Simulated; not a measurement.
# MgI: one candidate of a structure search, part 2 of 2

Where does this trial cell of MgI go when cell and atoms are let free?

DFT PBE, scalar-relativistic, plane waves, PAW.

## (4) Full relaxation

The end of the coarse run is made exact in the group found at a tolerance of 0.06 Å and reduced to its primitive cell.

Contents of input.yaml:

```yaml
crystal:
  lattice:
    - [0.0, 4.028125697, 4.028125697]
    - [4.028125697, 0.0, 4.028125697]
    - [4.028125697, 4.028125697, 0.0]
  atoms:
    - { symbol: Mg, position: [0.25, 0.25, 0.25] }
    - { symbol: Mg, position: [0.0, 0.0, 0.0] }
    - { symbol: I, position: [0.5, 0.5, 0.5] }
    - { symbol: I, position: [0.75, 0.75, 0.75] }
basis:
  ecutwfc: 420
kpoints:
  mp_grid: { grid: [10, 10, 10] }
hamiltonian:
  xc: pbe
scf:
  occupations: { method: gaussian, width: 0.1 }
output:
  forces: true
  stress: true
  eigenvalues: true
  write_density: true
  write_potential: true
  elf: true
  volumetric_format: npy
relax:
  adjacent_minimum: "off"
  f_tol: 0.01
  max_steps: 80
  cell: { stress_tol: 0.05 }
```

Run with:

```console
> dft run input.yaml --threads 1 --pin off --max-ram 2048MiB --backend cpu --events-out ev --progress --plain --runs-dir out
```

Output:

```text
Warning: RAYON_NUM_THREADS=1 ignored (pool sized by the plan → 1); use --threads N
Engine: dft, x86_64-unknown-linux-gnu
Pseudopotentials: kind: paw
Pseudopotential: Mg, paw, valence charge 10, recommended cutoff 420 eV (normal), Mg.paw
Pseudopotential: I, paw, valence charge 17, recommended cutoff 420 eV (normal), I.paw
Functional definition: PBE
  parameter kappa = 0.804
  parameter beta = 0.06672455060314922
  exchange = pbe_x(kappa = kappa, mu = beta*pi^2/3)
  correlation = pbe_c(beta = beta)
Crystal: 4 atoms, lattice volume = 130.719 Å³
Basis set: ecut = 420 eV, 2637 PW (Γ), exchange–correlation on 80×80×80 points (8 copies of the dense FFT grid, shifted against one another)
Bands: 33, of which v1, the nominal top of the filled ones, is band 27 counted from 1 (26 counted from 0)
Symmetry: 48 space group operations
Space group: Fd-3m (ITA 227), of the structure as read, at distance tolerance 5.1e-5 Å
k-points: 47 of 1000
Non-local potential: Mg, projectors of the file, l = 0: 3, l = 1: 2, l = 2: 1
Non-local potential: I, projectors of the file, l = 0: 2, l = 1: 2, l = 2: 2, l = 3: 2
PAW form: soft (Blöchl's): semilocal exchange-correlation on the pseudo side does not see the compensation charge
PAW one-centre angular grid: Mg, 110 points (default); XC on 64 Gauss nodes
PAW one-centre angular grid: I, 590 points (default); XC on 64 Gauss nodes
Initial density: superposition of atomic densities (neutral atoms: chi_scale 0, normalization atom), corrected by the library's trained network
Initial wavefunctions: pseudopotential atomic-orbital guess
Functional: x = pbe(κ = 0.804, μ = 0.2195149727645171), c = pbe(β = 0.06672455060314922)
SCF iter   1: F=—  HF=-18873.157634 eV  |F-HF|=—  |Δ(HF+E_count)|=         —  Δρ=2.72e-3  dr2=3.29e-2  ethr=1.77e-3  ⟨swp⟩=8.7  Hψ=7552  notcnv=0
preconditioner: auto → Kerker (q_TF=auto, 2.355 Å⁻¹)  [metal: Δε(μ)=0.039 eV  Ē_g=7.997 eV  σ=0.100 eV  W_gap=0.22  n_scr=26 (ndim 8)  ℏωp=13.8 eV  f_vac=0.000  D(μ)=3.19/eV (n_scr^D=14)]
SCF iter   2: F=—  HF=-18873.151294 eV  |F-HF|=—  |Δ(HF+E_count)|=   6.34e-3  Δρ=1.67e-3  dr2=1.37e-2  ethr=6.09e-5  ⟨swp⟩=1.1  Hψ=1936  notcnv=0
SCF iter   3: F=—  HF=-18873.147939 eV  |F-HF|=—  |Δ(HF+E_count)|=   3.36e-3  Δρ=4.62e-4  dr2=4.20e-4  ethr=2.53e-5  ⟨swp⟩=2.0  Hψ=1874  notcnv=0  defer=3
SCF iter   4: F=—  HF=-18873.147865 eV  |F-HF|=—  |Δ(HF+E_count)|=   7.43e-5  Δρ=2.07e-4  dr2=1.47e-4  ethr=7.78e-7  ⟨swp⟩=2.0  Hψ=2675  notcnv=0  defer=3
SCF iter   5: F=—  HF=-18873.147815 eV  |F-HF|=—  |Δ(HF+E_count)|=   5.00e-5  Δρ=9.37e-5  dr2=3.51e-5  ethr=2.72e-7  ⟨swp⟩=2.3  Hψ=2643  notcnv=0  defer=3
SCF iter   6: F=—  HF=-18873.147817 eV  |F-HF|=—  |Δ(HF+E_count)|=   2.19e-6  Δρ=1.98e-5  dr2=1.38e-6  ethr=6.50e-8  ⟨swp⟩=2.0  Hψ=1689  notcnv=0  defer=3
SCF iter   7: F=-18873.147817 eV  HF=-18873.147817 eV  |F-HF|=3.04e-8  |Δ(HF+E_count)|=   1.25e-7  Δρ=5.46e-6  dr2=7.10e-8  ethr=1.85e-10  ⟨swp⟩=13.4  Hψ=12241  notcnv=0
SCF 1 converged in 7 iterations: F = -18873.147817 eV  dr2 = 7.10e-8
relax step   1: F+E_penalty+E_count = -18873.14781687 eV  Δ(F+E_penalty+E_count) = +0.000e0 eV  max|allowed force component| = 1.388e-17 eV/Å  Δτ_max = 0.0000 Å  P = +0.180 GPa  Ω = 130.719 Å³  (7 SCF iters, dr2 threshold 1.00e-7 eV, accepted)
Crystal: 4 atoms, lattice volume = 131.349 Å³
Initial density: handed on by an earlier stage of this run
Initial wavefunctions: those handed on with the density
iter 1 solved again at ethr=7.63e-7 eV; its pass at ethr=3.10e-3 eV (dr2=4.12e-4 eV) is discarded
SCF iter   1: F=—  HF=-18873.148404 eV  |F-HF|=—  |Δ(HF+E_count)|=         —  Δρ=2.91e-4  dr2=4.42e-4  ethr=7.63e-7  ⟨swp⟩=2.0  Hψ=7518  notcnv=0
preconditioner: auto → Kerker (q_TF=auto, 2.353 Å⁻¹)  [metal: Δε(μ)=0.026 eV  Ē_g=8.054 eV  σ=0.100 eV  W_gap=0.14  n_scr=26 (ndim 8)  ℏωp=13.7 eV  f_vac=0.000  D(μ)=3.26/eV (n_scr^D=14)]
SCF iter   2: F=—  HF=-18873.148317 eV  |F-HF|=—  |Δ(HF+E_count)|=   8.66e-5  Δρ=1.71e-4  dr2=1.65e-4  ethr=7.63e-7  ⟨swp⟩=1.0  Hψ=1551  notcnv=0
SCF iter   3: F=—  HF=-18873.148267 eV  |F-HF|=—  |Δ(HF+E_count)|=   5.03e-5  Δρ=4.63e-5  dr2=5.97e-6  ethr=3.06e-7  ⟨swp⟩=2.0  Hψ=1807  notcnv=0
SCF iter   4: F=—  HF=-18873.148281 eV  |F-HF|=—  |Δ(HF+E_count)|=   1.34e-5  Δρ=2.05e-5  dr2=9.44e-7  ethr=1.11e-8  ⟨swp⟩=2.0  Hψ=1815  notcnv=0
SCF iter   5: F=-18873.148280 eV  HF=-18873.148280 eV  |F-HF|=2.56e-9  |Δ(HF+E_count)|=   2.34e-7  Δρ=3.81e-6  dr2=3.37e-8  ethr=1.50e-10  ⟨swp⟩=8.9  Hψ=10842  notcnv=0
SCF 2 converged in 5 iterations: F = -18873.148280 eV  dr2 = 3.37e-8
relax step   2: F+E_penalty+E_count = -18873.14828028 eV  Δ(F+E_penalty+E_count) = -4.634e-4 eV  max|allowed force component| = 4.510e-17 eV/Å  Δτ_max = 0.0000 Å  P = +0.080 GPa  Ω = 131.349 Å³  energy of the carried Pulay correction = -4.636e-5 eV  (5 SCF iters, dr2 threshold 8.09e-8 eV, accepted)
Crystal: 4 atoms, lattice volume = 131.859 Å³
iter 1 solved again at ethr=5.02e-7 eV; its pass at ethr=3.10e-3 eV (dr2=2.71e-4 eV) is discarded
SCF iter   1: F=—  HF=-18873.148448 eV  |F-HF|=—  |Δ(HF+E_count)|=         —  Δρ=2.34e-4  dr2=2.88e-4  ethr=5.02e-7  ⟨swp⟩=2.0  Hψ=7501  notcnv=0
preconditioner: auto → Kerker (q_TF=auto, 2.351 Å⁻¹)  [metal: Δε(μ)=0.025 eV  Ē_g=8.038 eV  σ=0.100 eV  W_gap=0.14  n_scr=26 (ndim 8)  ℏωp=13.7 eV  f_vac=0.000  D(μ)=3.28/eV (n_scr^D=14)]
SCF iter   2: F=—  HF=-18873.148392 eV  |F-HF|=—  |Δ(HF+E_count)|=   5.52e-5  Δρ=1.38e-4  dr2=1.09e-4  ethr=5.02e-7  ⟨swp⟩=1.0  Hψ=1551  notcnv=0
SCF iter   3: F=—  HF=-18873.148361 eV  |F-HF|=—  |Δ(HF+E_count)|=   3.18e-5  Δρ=3.79e-5  dr2=3.89e-6  ethr=2.01e-7  ⟨swp⟩=2.0  Hψ=1808  notcnv=0
SCF iter   4: F=—  HF=-18873.148371 eV  |F-HF|=—  |Δ(HF+E_count)|=   1.09e-5  Δρ=1.63e-5  dr2=6.08e-7  ethr=7.20e-9  ⟨swp⟩=2.0  Hψ=1819  notcnv=0
SCF iter   5: F=—  HF=-18873.148371 eV  |F-HF|=—  |Δ(HF+E_count)|=   1.49e-7  Δρ=3.12e-6  dr2=2.30e-8  ethr=1.13e-9  ⟨swp⟩=2.0  Hψ=1979  notcnv=0
SCF iter   6: F=-18873.148371 eV  HF=-18873.148371 eV  |F-HF|=7.93e-10  |Δ(HF+E_count)|=   9.81e-9  Δρ=8.74e-7  dr2=1.15e-9  ethr=2.97e-11  ⟨swp⟩=9.9  Hψ=9266  notcnv=0
SCF 3 converged in 6 iterations: F = -18873.148371 eV  dr2 = 1.15e-9
relax step   3: F+E_penalty+E_count = -18873.14837130 eV  Δ(F+E_penalty+E_count) = -9.102e-5 eV  max|allowed force component| = 7.517e-17 eV/Å  Δτ_max = 0.0000 Å  P = +0.001 GPa  Ω = 131.859 Å³  energy of the carried Pulay correction = -8.374e-5 eV  (6 SCF iters, dr2 threshold 1.60e-8 eV, accepted)
Initial wavefunctions: pseudopotential atomic-orbital guess (no wavefunctions were taken with the density)
iter 1 solved again at ethr=1.67e-7 eV; its pass at ethr=3.10e-3 eV (dr2=9.00e-5 eV) is discarded
SCF iter   1: F=—  HF=-18873.146538 eV  |F-HF|=—  |Δ(HF+E_count)|=         —  Δρ=3.32e-4  dr2=3.27e-6  ethr=1.67e-7  ⟨swp⟩=3.1  Hψ=11190  notcnv=0
preconditioner: auto → Kerker (q_TF=auto, 2.351 Å⁻¹)  [metal: Δε(μ)=0.024 eV  Ē_g=8.032 eV  σ=0.100 eV  W_gap=0.13  n_scr=26 (ndim 8)  ℏωp=13.7 eV  f_vac=0.000  D(μ)=3.28/eV (n_scr^D=14)]
SCF iter   2: F=—  HF=-18873.147973 eV  |F-HF|=—  |Δ(HF+E_count)|=   1.43e-3  Δρ=1.68e-4  dr2=7.68e-7  ethr=6.06e-9  ⟨swp⟩=2.0  Hψ=1903  notcnv=0
SCF iter   3: F=—  HF=-18873.148457 eV  |F-HF|=—  |Δ(HF+E_count)|=   4.84e-4  Δρ=9.82e-6  dr2=7.78e-9  ethr=1.42e-9  ⟨swp⟩=2.0  Hψ=1900  notcnv=0
SCF iter   4: F=—  HF=-18873.148458 eV  |F-HF|=—  |Δ(HF+E_count)|=   1.63e-6  Δρ=7.99e-7  dr2=1.71e-9  ethr=1.44e-11  ⟨swp⟩=2.0  Hψ=2748  notcnv=0
SCF iter   5: F=—  HF=-18873.148458 eV  |F-HF|=—  |Δ(HF+E_count)|=   1.01e-9  Δρ=3.29e-7  dr2=3.18e-10  ethr=3.18e-12  ⟨swp⟩=2.1  Hψ=1708  notcnv=0
SCF iter   6: F=-18873.148458 eV  HF=-18873.148458 eV  |F-HF|=0.00e0  |Δ(HF+E_count)|=  8.00e-11  Δρ=7.70e-8  dr2=1.02e-11  ethr=1.00e-12  ⟨swp⟩=6.3  Hψ=8274  notcnv=0
SCF 4 converged in 6 iterations: F = -18873.148458 eV  dr2 = 1.02e-11
relax step   4: F+E_penalty+E_count = -18873.14845849 eV  Δ(F+E_penalty+E_count) = -8.719e-5 eV  max|allowed force component| = 7.691e-17 eV/Å  Δτ_max = 0.0000 Å  P = +0.001 GPa  Ω = 131.859 Å³  stress off target by 6.16e-4 GPa  SCF on the basis re-selected at this cell (its energy is not comparable with the rows above)  (6 SCF iters)
basis re-selected at this cell: Δ(F+E_penalty+E_count) = -8.719e-5 eV, ΔP = -0.000 GPa vs the last step (what re-selecting the basis moved, of the pressure what is left beyond the Pulay correction that the steps carried, after the strain that the cell walked since its last selection, with what the two solves' SCF thresholds leave and, on support functions, any second-order correction that the steps lacked; it is no measure of the basis error at this ecutwfc). This SCF's stress stands 6.16e-4 GPa from its target on what of the cell is left free (relax.cell.stress_tol is 5.00e-2 GPa) and its largest allowed force component is 7.69e-17 eV/Å (relax.f_tol is 1.00e-2 eV/Å): within both
SCF converged after 6 iterations
Free energy (F): -18873.148458 eV
Harris-Foulkes:  -18873.148458 eV  (|F-HF|=0.00e0)
Internal energy: -18873.132055 eV  (E = F + TS)
E sigma→0 (E₀):  -18873.140257 eV
Entropy (-TS):   -0.016403 eV (-4.101 meV/atom)
Fermi energy:    6.210003 eV
--- Per-component energies (eV) ---
  E_band       = -1492.213304
  E_kinetic    = 525.394191
  E_local      = -7188.887324  (includes V_loc(G=0)·N_el)
  E_nonlocal   = 9.918791
  E_hartree    = 3190.242456
  E_xc         = -311.175814
  E_vxc        = -328.156725  (∫ρ·V_xc dr)
  E_paw        = -10217.775893  (= ΣΔE_a)
  E_vpaw       = -890.966944  (= ΣTr[D̂ρ^β])
  E_aug_tail   = -0.000039  (compensation charges beyond the density's cutoff)
  E_ewald      = -4880.848426
  E_smearing   = -0.016403  (= −TS)
  E_closure    = -0.000000  (closes the sum)
  Σ components = -18873.148458   (vs F -18873.148458, Δ=0.00e0)
--- Forces (eV/Å), atoms counted from 1 ---
  atom   1  Mg    -0.00000000    -0.00000000    -0.00000000
  atom   2  Mg     0.00000000     0.00000000     0.00000000
  atom   3  I      0.00000000    -0.00000000    -0.00000000
  atom   4  I     -0.00000000     0.00000000     0.00000000
  max |Σ_I F_I| component: 1.16e-17 eV/Å
--- Stress (GPa, compression-positive) ---
        0.000616      -0.000000      -0.000000
       -0.000000       0.000616       0.000000
       -0.000000       0.000000       0.000616
  P = ⅓ Tr σ = 0.0006 GPa (0.006 kbar)
--- Band table (eV; the first three rows and the last of 47) ---
  k-point 0: bands = ["-70.7162", "-70.7158", "-39.0718", "-39.0718", "-39.0718", "-39.0716", "-39.0716", "-39.0688", "-39.0688", "-39.0664", "-39.0664", "-39.0664", "-37.4761", "-37.4761", "-37.4761", "-37.4733", "-37.4733", "-37.4733", "-7.4097", "-5.7520", "2.6347", "2.6347", "2.6347", "3.5601", "3.7227", "3.7227", "3.7227", "8.0893", "8.0893", "8.0893", "8.7825", "9.7957", "9.7957"]
  k-point 1: bands = ["-70.7162", "-70.7158", "-39.0719", "-39.0719", "-39.0717", "-39.0715", "-39.0715", "-39.0689", "-39.0689", "-39.0664", "-39.0663", "-39.0663", "-37.4761", "-37.4761", "-37.4761", "-37.4733", "-37.4733", "-37.4733", "-7.3825", "-5.7878", "2.4595", "2.5710", "2.5710", "3.2499", "3.8012", "3.8012", "4.3663", "7.6468", "7.9712", "7.9712", "9.4103", "10.1163", "10.1163"]
  k-point 2: bands = ["-70.7162", "-70.7158", "-39.0720", "-39.0720", "-39.0716", "-39.0713", "-39.0713", "-39.0691", "-39.0691", "-39.0666", "-39.0662", "-39.0662", "-37.4762", "-37.4762", "-37.4760", "-37.4734", "-37.4732", "-37.4732", "-7.3051", "-5.8874", "1.9897", "2.4367", "2.4367", "3.4279", "3.9667", "3.9667", "5.0434", "7.2032", "7.8168", "7.8168", "10.2235", "10.8783", "10.8783"]
  k-point 46: bands = ["-70.7160", "-70.7160", "-39.0725", "-39.0725", "-39.0704", "-39.0704", "-39.0702", "-39.0702", "-39.0689", "-39.0689", "-39.0657", "-39.0657", "-37.4765", "-37.4765", "-37.4747", "-37.4747", "-37.4729", "-37.4729", "-6.6356", "-6.6356", "1.3316", "1.3316", "3.0893", "3.0893", "4.6131", "4.6131", "6.3146", "6.3146", "8.6211", "8.6211", "10.8108", "10.8108", "11.6057"]
--- Relaxed structure (3 steps of the walk, 3 accepted, 1 SCFs on fresh bases) ---
  F+E_penalty+E_count = -18873.14845849 eV   max|allowed force component| = 7.691e-17 eV/Å   (the final SCF, on the basis selected at the relaxed cell)
  cell:  # Å, volume = 131.8592 Å³
    - [-6.58815680815797e-34, 4.039802539824816, 4.039802539824816]
    - [4.039802539824816, -5.063525957689992e-34, 4.039802539824816]
    - [4.039802539824816, 4.039802539824816, -2.6710895578694842e-34]
  atoms:
    - { symbol: Mg, position: [0.24999999999999997, 0.24999999999999997, 0.24999999999999997] }
    - { symbol: Mg, position: [1.6553681264590516e-34, -1.6298434580931918e-34, -2.1851606332723853e-34] }
    - { symbol: I, position: [0.49999999999999994, 0.49999999999999994, 0.49999999999999994] }
    - { symbol: I, position: [0.75, 0.75, 0.75] }
```

Run time: 32 s. Hardware: 1 thread of Intel Xeon Platinum 8375C at 2.90GHz (Ice Lake), shared host; peak memory 0.62 GiB.

The steps of the relaxation:

| step | energy from step 1 (eV/cell) | largest force component (eV/Å) | pressure (GPa) | volume (Å³) |
| --- | --- | --- | --- | --- |
| 1 | 0.0000 | 0.0000 | 0.18 | 130.72 |
| 2 | -0.0005 | 0.0000 | 0.08 | 131.35 |
| 3 | -0.0006 | 0.0000 | 0.00 | 131.86 |
| 4 | -0.0006 | 0.0000 | 0.00 | 131.86 |

Step 1 is the start. Step 4 repeats the geometry before it on a plane-wave basis chosen anew for that cell, so its energy need not be comparable with the rows above.

Lengths and angles in the start's conventional setting:

|  | before | after | change |
| --- | --- | --- | --- |
| a (Å) | 8.056 | 8.080 | +0.3 % |
| b (Å) | 8.056 | 8.080 | +0.3 % |
| c (Å) | 8.056 | 8.080 | +0.3 % |
| volume (Å³/atom) | 32.68 | 32.96 | +0.9 % |
| shortest distance (Å) | 3.488 | 3.499 | +0.3 % |
| space group (0.01 Å) | Fd-3m | Fd-3m | same |

Forces and stress were held to the start's 48 operations: a distortion of lower symmetry was not tested.

Axes a, b and c in the maps are those of this run's conventional cell (a, b, c = 8.080, 8.080, 8.080 Å).

Density in a lattice plane of the grid's cell (edges 8.08 and 8.08 Å, at 0.000 of the third edge), which holds Mg and I.

Ten even steps from '0' (0.04 e/Å³) to '9' (31.44 e/Å³):
```
310000000001310000000001
000000000000000000000000
000000000000000000000000
000000000000000000000000
000000000000000000000000
000000000000000000000000
000000000000000000000000
000000000000000000000000
310000000001310000000001
640000000004940000000004
310000000001310000000001
000000000000000000000000
000000000000000000000000
000000000000000000000000
000000000000000000000000
000000000000000000000000
000000000000000000000000
000000000000000000000000
310000000001310000000001
940000000004640000000004
```
Columns run along the first of these edges and rows up along the second, over one cell in 24 and 20 even steps from the bottom left corner. Atoms in the plane (fractional): Mg at (0.00, 0.00), Mg at (0.50, 0.50), I at (0.00, 0.50), I at (0.50, 1.00).

ELF in the same plane.

Values, 12 rows by 12 columns:
```
0.28 0.07 0.26 0.08 0.55 0.65 0.51 0.65 0.55 0.08 0.26 0.07
0.24 0.26 0.15 0.08 0.12 0.55 0.70 0.55 0.12 0.08 0.15 0.26
0.11 0.08 0.08 0.09 0.08 0.08 0.10 0.08 0.08 0.09 0.08 0.08
0.70 0.55 0.12 0.08 0.15 0.26 0.24 0.26 0.15 0.08 0.12 0.55
0.51 0.65 0.55 0.08 0.26 0.07 0.28 0.07 0.26 0.08 0.55 0.65
0.63 0.51 0.70 0.11 0.24 0.28 0.18 0.28 0.24 0.10 0.70 0.51
0.51 0.65 0.55 0.08 0.26 0.07 0.28 0.07 0.26 0.08 0.55 0.65
0.70 0.55 0.12 0.08 0.15 0.26 0.24 0.26 0.15 0.08 0.12 0.55
0.10 0.08 0.08 0.09 0.08 0.08 0.11 0.08 0.08 0.09 0.08 0.08
0.24 0.26 0.15 0.08 0.12 0.55 0.70 0.55 0.12 0.08 0.15 0.26
0.28 0.07 0.26 0.08 0.55 0.65 0.51 0.65 0.55 0.08 0.26 0.07
0.18 0.28 0.24 0.10 0.70 0.51 0.63 0.51 0.70 0.11 0.24 0.28
```
Columns run along the first of these edges and rows up along the second, over one cell in 12 and 12 even steps from the bottom left corner. Atoms in the plane (fractional): Mg at (0.00, 0.00), Mg at (0.50, 0.50), I at (0.00, 0.50), I at (0.50, 1.00).

Both are smooth fields of the valence electrons: close to the nuclei they are not physical.

Outside the cores ELF peaks at 0.77 beside I, off the lines to its neighbours, 1.3 Å from I; 0.56 between the atoms, 1.7 Å from Mg.

## (5) A further run, with the input changed

Contents of input.yaml:

```yaml
crystal:
  lattice:
    - [0.0, 4.0398025398, 4.0398025398]
    - [4.0398025398, 0.0, 4.0398025398]
    - [4.0398025398, 4.0398025398, 0.0]
  atoms:
    - { symbol: Mg, position: [0.25, 0.25, 0.25] }
    - { symbol: Mg, position: [0.0, 0.0, 0.0] }
    - { symbol: I, position: [0.5, 0.5, 0.5] }
    - { symbol: I, position: [0.75, 0.75, 0.75] }
basis:
  ecutwfc: 420
kpoints:
  mp_grid: { grid: [10, 10, 10] }
hamiltonian:
  xc: pbe
  hubbard: { sites: [{ species: Mg, l: p, u_eff: -5.0 }] }
scf:
  occupations: { method: gaussian, width: 0.1 }
  max_iter: 50
output:
  forces: true
  eigenvalues: true
  stress: true
```

Run with:

```console
> dft run input.yaml --threads 1 --pin off --max-ram 2048MiB --backend cpu --events-out ev --progress --plain --runs-dir out
```

Output, shortened:

```text
Warning: RAYON_NUM_THREADS=1 ignored (pool sized by the plan → 1); use --threads N
Mg: projections on atomic orbitals take those of the free atom [He] 2s2 2p6 3s2, of charge +0.00 (hamiltonian.pseudopotentials.projection_atoms); the dataset's partial waves leave at most 2.0e-8 of an orbital's norm unspanned inside its sphere
Mg: the file doesn't list 3p, so it is added from the neutral free atom; the dataset's partial waves leave at most 1.8e-2 of an orbital's norm unspanned inside its sphere
I: projections on atomic orbitals take those of the free atom [Kr] 4d10 5s2 5p5, of charge +0.00 (hamiltonian.pseudopotentials.projection_atoms); the dataset's partial waves leave at most 9.4e-6 of an orbital's norm unspanned inside its sphere
[...]
Pseudopotentials: kind: paw
Pseudopotential: Mg, paw, valence charge 10, recommended cutoff 420 eV (normal), Mg.paw
[...]
SCF iter   1: F=—  HF=-18885.237581 eV  |F-HF|=—  |Δ(HF+E_count)|=         —  Δρ=7.43e-2  dr2=2.38e1  ethr=3.10e-3  ⟨swp⟩=8.7  Hψ=7306  notcnv=0
[...]
SCF iter  10: F=-18877.971556 eV  HF=-18877.971556 eV  |F-HF|=4.17e-9  |Δ(HF+E_count)|=   1.32e-8  Δρ=1.50e-6  dr2=7.92e-9  ethr=1.85e-10  ⟨swp⟩=4.1  Hψ=4577  notcnv=0
[...]
SCF converged after 10 iterations
Free energy (F): -18877.971556 eV
[...]
E sigma→0 (E₀):  -18877.959176 eV
Entropy (-TS):   -0.024761 eV (-6.190 meV/atom)
Fermi energy:    5.902322 eV
[...]
--- Forces (eV/Å), atoms counted from 1 ---
  atom   1  Mg     0.00000000     0.00000000     0.00000000
  atom   2  Mg     0.00000000     0.00000000     0.00000000
  atom   3  I      0.00000000    -0.00000000     0.00000000
  atom   4  I     -0.00000000     0.00000000     0.00000000
[...]
--- Stress (GPa, compression-positive) ---
       -2.279094       0.000000      -0.000000
        0.000000      -2.279094       0.000000
       -0.000000       0.000000      -2.279094
  P = ⅓ Tr σ = -2.2791 GPa (-22.791 kbar)
--- Band table (eV; the first three rows and the last of 47) ---
[...]
Occupation matrices written to <dir>
```

Wall time 11 s (1 thread of Intel Xeon Platinum 8375C at 2.90GHz (Ice Lake), shared host); peak memory 0.69 GiB.

## (6) Can this result be trusted?

The program finished normally. Convergence says nothing about whether the input makes sense.

In the input, hamiltonian.hubbard.sites is [{species: Mg, l: p, u_eff: -5.0}]. A U of this value distorts the shell's occupations and the levels near the Fermi energy.

The way back: delete hamiltonian.hubbard.sites.

```tsv
run	ending	energy change	pressure (GPa)	gap (eV)	force (eV/Å)	cycles	time
step 4	converged	0	0.0	0.00	0.00	-	32 s
altered	converged	-1.21 eV/atom (U changed: no physical gain or loss)	-2.3	0.00	0.00	10	11 s
```

Changing the Hubbard U moves the energy by -1.21 eV/atom, and the pressure goes from 0.0 to -2.3 GPa. The U term adds an energy of its own, so the shift says nothing about which run is better.

## (7) Results

What follows sums up all 2 parts. Changes of volume or cell count from the first structure of part 1.

| quantity | value |
| --- | --- |
| symmetry at the end (tolerance 0.05 Å) | space group Fd-3m (No. 227) |
| conventional cell | a = 8.080 Å, b = 8.080 Å, c = 8.080 Å, α = 90.00°, β = 90.00°, γ = 90.00° |
| volume | 32.96 Å³/atom |
| energy over the elements | +0.07 eV/atom |
| gap on the mesh | none (metal) |

In words: The space group Fd-3m (No. 227) is kept, and the volume per atom grows by 7.0 % from the first guess. With a positive formation energy it can't be a ground state. No finished test with a distortion of lower symmetry is shown, so the end may be a saddle point. The runs treat I without spin-orbit coupling. Spin polarisation is off in the runs that give these values; a magnetic solution could lie lower.
